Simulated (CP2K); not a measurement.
# PM3 run of C2H6InS (SMILES C[S][In][CH3])

Aim: the energy change on altering one bond length of C2H6InS at PM3, from 2 runs. 

The results are computed with CP2K 2026.2.

3 further runs of the same task are left out: 1 that didn't finish, 2 set aside as unsound or not needed.

## (1) The system as given

The species is C2H6InS (10 atoms), meant as a doublet with charge 0. SMILES: `C[S][In][CH3]`. The shape comes from GFN2-xTB, which is rough for such elements, and wasn't checked as a minimum. This is one conformer, not always the lowest.

Bond lengths: C1–S2 1.822 Å, S2–In3 2.606 Å, In3–C4 2.405 Å, C1–H5 1.088 Å, C1–H6 1.088 Å, C1–H7 1.086 Å, C4–H8 1.085 Å, C4–H9 1.087 Å, C4–H10 1.087 Å. Some angles: C1–S2–In3 95.1°, S2–In3–C4 113.7°, S2–C1–H5 110.3°, S2–C1–H6 110.3°, S2–C1–H7 106.4°, In3–C4–H8 110.0°, In3–C4–H9 107.3°, In3–C4–H10 107.3°, H5–C1–H6 110.6°, H5–C1–H7 109.6°.

## (2) Energy and forces at PM3

Input file job.inp:

```
&GLOBAL
 PROJECT_NAME job
 RUN_TYPE ENERGY_FORCE
 PRINT_LEVEL MEDIUM
&END GLOBAL

&FORCE_EVAL
 METHOD QUICKSTEP
 &DFT
  CHARGE 0
  MULTIPLICITY 2
  UNRESTRICTED_KOHN_SHAM T
  &QS
   METHOD PM3
   EPS_DEFAULT 1.0E-10
   &SE
    &COULOMB
     CUTOFF [angstrom] 50
     RC_RANGE [angstrom] 0
    &END COULOMB
    &EXCHANGE
     CUTOFF [angstrom] 50
     RC_RANGE [angstrom] 0
    &END EXCHANGE
   &END SE
  &END QS
  &POISSON
   PERIODIC NONE
   POISSON_SOLVER ANALYTIC
  &END POISSON
  &SCF
   SCF_GUESS ATOMIC
   EPS_SCF 1.0E-07
   MAX_SCF 100
   ADDED_MOS 2
   &DIAGONALIZATION
    ALGORITHM STANDARD
   &END DIAGONALIZATION
   &MIXING
    METHOD DIRECT_P_MIXING
    ALPHA 0.4
   &END MIXING
  &END SCF
  &PRINT
   &MOMENTS
    PERIODIC F
    REFERENCE COM
    MAX_MOMENT 1
   &END MOMENTS
   &MO ON
    ENERGIES T
    OCCUPATION_NUMBERS T
    NDIGITS 6
    &EACH
     QS_SCF 0
    &END EACH
    ADD_LAST NUMERIC
   &END MO
   &HIRSHFELD OFF
   &END HIRSHFELD
  &END PRINT
 &END DFT
 &SUBSYS
  &CELL
   ABC [angstrom] 15 16.8 14.9
   PERIODIC NONE
  &END CELL
  &COORD
   UNIT bohr
   C     -1.1385222     2.7692614    -1.6515261
   S      1.9094738     4.1278611    -0.8039462
   In     3.5548772     0.1073175     1.5142753
   C      0.5514410    -3.3023909     1.6084593
   H     -0.8752456     1.1207588    -2.8518991
   H     -2.1935752     2.2708083     0.0414228
   H     -2.1517933     4.2209868    -2.6899684
   H      1.3470535    -4.9107368     2.6021529
   H     -1.1256910    -2.6109968     2.5705944
   H      0.1219818    -3.7928693    -0.3395460
  &END COORD
  &TOPOLOGY
   &CENTER_COORDINATES
   &END CENTER_COORDINATES
  &END TOPOLOGY
 &END SUBSYS
 &PRINT
  &FORCES ON
  &END FORCES
 &END PRINT
&END FORCE_EVAL
```

On the command line:

```bash
$ OMP_NUM_THREADS=1 cp2k.psmp -i job.inp -o job.out
```

Output:

```text
CP2K| version string:                                       CP2K version 2026.2
[...]
 GLOBAL| Method name                                                        CP2K
[...]
 GLOBAL| Run type                                                   ENERGY_FORCE
[...]
                             - Atoms:                                         10
[...]
                             - Spherical basis functions:                     22
[...]
 Number of electrons:                                                         12
[...]
     1 P_Mix/Diag. 0.40E+00    0.0     0.51894448       -15.6072886187 -1.56E+01
[...]
    65 DIIS/Diag.  0.56E-07    0.0     0.00000010       -20.9191368145 -1.46E-13
  *** SCF run converged in    65 steps ***
  Core-core repulsion energy [eV]:                           1100.83985290260034
  Core Hamiltonian energy [eV]:                              -832.94980922897298
  Two-electron integral energy [eV]:                        -1674.25741096251591
  Electronic energy [eV]:                                   -1670.07851471023105
  Total energy [eV]:                                         -569.23866180763059
  Atomic reference energy [eV]:                               570.10016129308724
  Heat of formation [kcal/mol]:                                19.86665166555924
[...]
 SE_DIPOLE| Moment [Debye]          2.30003586       2.30010126       0.10198644
 SE_DIPOLE| Derivative [a.u.]       0.00000000       0.00000000       0.00000000
 ENERGY| Total FORCE_EVAL ( QS ) energy [hartree]            -20.919136814516726
 FORCES| Atomic forces [hartree/bohr]
 FORCES|   Atom     x               y               z               |f|
 FORCES|      1  2.04068527E-02  2.84793609E-03  8.20793335E-03   2.21792819E-02
 FORCES|      2  3.55447608E-03 -1.10474110E-02  5.75215418E-03   1.29524850E-02
 FORCES|      3 -3.15314542E-02 -9.76238104E-03 -9.45013581E-03   3.43342650E-02
 FORCES|      4  1.09873676E-02  1.06042181E-02  3.97191227E-06   1.52699608E-02
 FORCES|      5 -3.29560244E-03 -4.10322022E-03 -1.23236928E-03   5.40519617E-03
 FORCES|      6 -4.23607949E-03 -3.30607513E-03  7.99518173E-04   5.43265419E-03
 FORCES|      7 -6.05185855E-03  2.84514949E-03 -3.89920282E-03   7.74103676E-03
 FORCES|      8  4.33338946E-03  3.84425930E-03  3.15402319E-04   5.80138539E-03
 FORCES|      9  2.51049680E-03  4.38396468E-03  5.26315766E-04   5.07924688E-03
 FORCES|     10  3.32241201E-03  3.69355978E-03 -1.02358779E-03   5.07233056E-03
 FORCES| Sum     9.71445147E-17 -6.66133815E-16  8.84708973E-17
 FORCES| Total atomic force                                       6.78968641E-16
[...]
```

It took 0.59 s on 1 thread of Arm Neoverse N1, shared host; peak memory 0.14 GiB.

## (3) The distorted shape, same level

Input file gas.inp:

```
&FORCE_EVAL
  METHOD QUICKSTEP
  &DFT
    MULTIPLICITY 2
    UNRESTRICTED_KOHN_SHAM T
    &QS
      METHOD PM3
      EPS_DEFAULT 1.0E-10
      &SE
        &COULOMB
          CUTOFF [angstrom] 50
          RC_RANGE [angstrom] 0
        &END COULOMB
        &EXCHANGE
          CUTOFF [angstrom] 50
          RC_RANGE [angstrom] 0
        &END EXCHANGE
      &END SE
    &END QS
    &POISSON
      PERIODIC NONE
      POISSON_SOLVER ANALYTIC
    &END POISSON
    &SCF
      SCF_GUESS ATOMIC
      EPS_SCF 1.0E-07
      MAX_SCF 100
      ADDED_MOS 2
      &DIAGONALIZATION
        ALGORITHM STANDARD
      &END DIAGONALIZATION
      &MIXING
        METHOD DIRECT_P_MIXING
        ALPHA 0.4
      &END MIXING
    &END SCF
    &PRINT
      &MOMENTS
        PERIODIC F
        REFERENCE COM
        MAX_MOMENT 1
      &END MOMENTS
      &MO ON
        ENERGIES T
        OCCUPATION_NUMBERS T
        NDIGITS 6
        &EACH
          QS_SCF 0
        &END EACH
        ADD_LAST NUMERIC
      &END MO
      &HIRSHFELD OFF
      &END HIRSHFELD
    &END PRINT
  &END DFT
  &SUBSYS
    &CELL
      ABC 15.2 16.8 14.9
      PERIODIC NONE
    &END CELL
    &COORD
      UNIT bohr
      C     -0.7692319     2.9437303    -2.2440951
      S      2.2787640     4.3023300    -1.3965152
      In     3.9241675     0.2817865     0.9217064
      C      0.9207313    -3.1279219     1.0158903
      H     -0.5059553     1.2952277    -3.4444681
      H     -2.1935752     2.2708083     0.0414228
      H     -1.7825031     4.3954557    -3.2825374
      H      1.7163438    -4.7362678     2.0095839
      H     -0.7564007    -2.4365278     1.9780255
      H      0.4912721    -3.6184003    -0.9321150
    &END COORD
    &TOPOLOGY
      &CENTER_COORDINATES
      &END CENTER_COORDINATES
    &END TOPOLOGY
  &END SUBSYS
  &PRINT
    &FORCES ON
    &END FORCES
  &END PRINT
&END FORCE_EVAL

&GLOBAL
  PROJECT_NAME gas
  RUN_TYPE ENERGY_FORCE
  PRINT_LEVEL MEDIUM
&END GLOBAL
```

On the command line:

```bash
$ OMP_NUM_THREADS=1 cp2k.psmp gas.inp > gas.out
```

Output:

```text
CP2K| version string:                                       CP2K version 2026.2
[...]
 GLOBAL| Method name                                                        CP2K
[...]
 GLOBAL| Run type                                                   ENERGY_FORCE
[...]
                             - Atoms:                                         10
[...]
                             - Spherical basis functions:                     22
[...]
 Number of electrons:                                                         12
[...]
     1 P_Mix/Diag. 0.40E+00    0.0     0.51969266       -15.6986608619 -1.57E+01
[...]
    34 DIIS/Diag.  0.79E-07    0.0     0.00000009       -20.8729649002 -1.81E-13
  *** SCF run converged in    34 steps ***
  Core-core repulsion energy [eV]:                           1088.52538519527957
  Core Hamiltonian energy [eV]:                              -830.40416151044496
  Two-electron integral energy [eV]:                        -1652.20696761901877
  Electronic energy [eV]:                                   -1656.50764531995424
  Total energy [eV]:                                         -567.98226012467467
  Atomic reference energy [eV]:                               570.10016129308724
  Heat of formation [kcal/mol]:                                48.83996506699303
[...]
 SE_DIPOLE| Moment [Debye]          2.29675714       2.33462189       0.06310814
 SE_DIPOLE| Derivative [a.u.]       0.00000000       0.00000000       0.00000000
 ENERGY| Total FORCE_EVAL ( QS ) energy [hartree]            -20.872964900233431
 FORCES| Atomic forces [hartree/bohr]
 FORCES|   Atom     x               y               z               |f|
 FORCES|      1 -2.14386927E-02 -1.72264309E-02  8.02754383E-02   8.48558393E-02
 FORCES|      2 -3.28352383E-03 -1.38293348E-02  7.04958708E-03   1.58659606E-02
 FORCES|      3 -3.10922191E-02 -9.92180660E-03 -9.51130121E-03   3.39946052E-02
 FORCES|      4  1.09139297E-02  1.04489393E-02  9.23280332E-05   1.51096895E-02
 FORCES|      5 -5.26722061E-03 -4.89287307E-03  2.40157815E-03   7.57967001E-03
 FORCES|      6  4.81465002E-02  2.18711111E-02 -8.02953607E-02   9.61445574E-02
 FORCES|      7 -7.91622202E-03  1.31523888E-03  1.98019176E-04   8.02718108E-03
 FORCES|      8  4.31041485E-03  3.84348635E-03  3.30312764E-04   5.78456308E-03
 FORCES|      9  2.28593877E-03  4.64397346E-03  5.00748800E-04   5.20026489E-03
 FORCES|     10  3.34109476E-03  3.74769621E-03 -1.04135045E-03   5.12762634E-03
 FORCES| Sum    -1.38777878E-16 -6.93889390E-18  4.16333634E-17
 FORCES| Total atomic force                                       1.45054420E-16
[...]
```

Wall time 0.48 s (1 thread of Arm Neoverse N1, shared host); peak memory 0.14 GiB.

## (4) Outcome

At PM3:

| quantity | value |
| --- | --- |
| first shape: total energy | -20.91914 Eh |
| first shape: dipole moment | 3.25 D |
| first shape: HOMO energy (highest over α and β) | -9.34 eV |
| first shape: LUMO energy (lowest over α and β) | -2.77 eV |
| first shape: heat of formation at this unrelaxed shape | 19.9 kcal/mol |
| first shape: largest force on an atom | 1.766 eV/Å |
| distorted shape: total energy | -20.87296 Eh |
| distorted shape: dipole moment | 3.28 D |
| distorted shape: HOMO energy (highest over α and β) | -9.25 eV |
| distorted shape: LUMO energy (lowest over α and β) | -2.75 eV |
| distorted shape: heat of formation at this unrelaxed shape | 48.8 kcal/mol |
| distorted shape: largest force on an atom | 4.944 eV/Å |
| energy change with the C1–H6 bond stretched from 1.088 to 1.469 Å | 1.256 eV |

**Reading.** With the C1–H6 bond stretched from 1.088 to 1.469 Å the energy rises by 1.26 eV (121 kJ/mol). The first shape isn't relaxed at this level, so the change isn't measured from a minimum. The largest force (first shape) is 1.77 eV/Å: the shape isn't a stationary point for this species at this level.
